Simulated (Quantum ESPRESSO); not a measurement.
Runs of Quantum ESPRESSO 7.5 on Be4ReS. The structure is cubic, space group F-43m (No. 216). The conventional cell has a = 6.748 Å, b = 6.748 Å, c = 6.748 Å, α = 90.00°, β = 90.00°, γ = 90.00°. Around Be (site symmetry 3m) lie 6 Be at 2.38 to 2.39 Å. Re (site symmetry -43m) is surrounded by 12 Be at 2.80 Å and 4 S at 2.92 Å. Around S (site symmetry -43m) lie 12 Be at 2.80 Å and 4 Re at 2.92 Å. The cell was built by a generator and needn't be a form met in nature.

| task | level | potentials or basis | cell | cutoff (eV) | smearing | form of the LDA correlation | diago david ndim | mixing beta | ASE optimiser | other keys | gap on the mesh (eV) | pressure (GPa) | largest force (eV/Å) |
| --- | --- | --- | --- | --- | --- | --- | --- | --- | --- | --- | --- | --- | --- |
| single point | LDA+D2 | PseudoDojo 0.5 SR PBE stringent | as given | 1442 | gaussian 0.136 eV | PZ81 | 4 | 0.1 | - | diago_david_ndim = 4; mixing_beta = 0.1; verbose = yes | none | -32.4 | 0.72 |
| single point | PBE | SSSP 1.3 efficiency PBE | as given | 748 | fermi-dirac 0.05 eV | - | - | 0.5 | - | - | none | -25.8 | (a) |
| single point | vdW-DF3-opt2 | PseudoDojo 0.5 SR PBE standard | as given | 1225 | fermi-dirac 0.136 eV | - | - | 0.5 | - | - | none | -26.0 | 0.71 |
| relaxation of cell and atoms | PBEsol | JTH 2.0 LDA | relaxed | 490 | fermi-dirac 0.136 eV | - | - | 0.5 | LBFGS | - | none | 0.0 | - |

Alike in all rows: no spin polarisation; k mesh 7 × 7 × 7.

Question: Estimate the missing entries.

Answer: (a) 0.76.

Caveats: the potentials were made for another functional, which shifts forces and pressure (some runs); so large a pressure means that the cell lies far from this level's equilibrium, or that cutoff or potentials fall short (some runs); D2 keeps the scale fitted for PBE (some runs); the pressure on the cell as given is tens of GPa (some runs); pairwise dispersion overbinds metals, which lowers pressure and volume (some runs); the cutoff is low for these files, which shifts pressure and relaxed volume (some runs).

A k mesh can miss the band edges, and the runs leave out spin-orbit coupling on Re.

A gap of «none» marks a metal or a gap under the smearing width.

Wall-clock times with 6 atoms in the input: PBE single point, 81 s; LDA+D2 single point, 89 s; PBEsol cell relaxation, 2.4 min; vdW-DF3-opt2 single point, 5.9 min. They ran on one thread of Intel Xeon Platinum 8488C (Sapphire Rapids). Each time covers all that its run computed. The hosts were shared, so the times are rough.
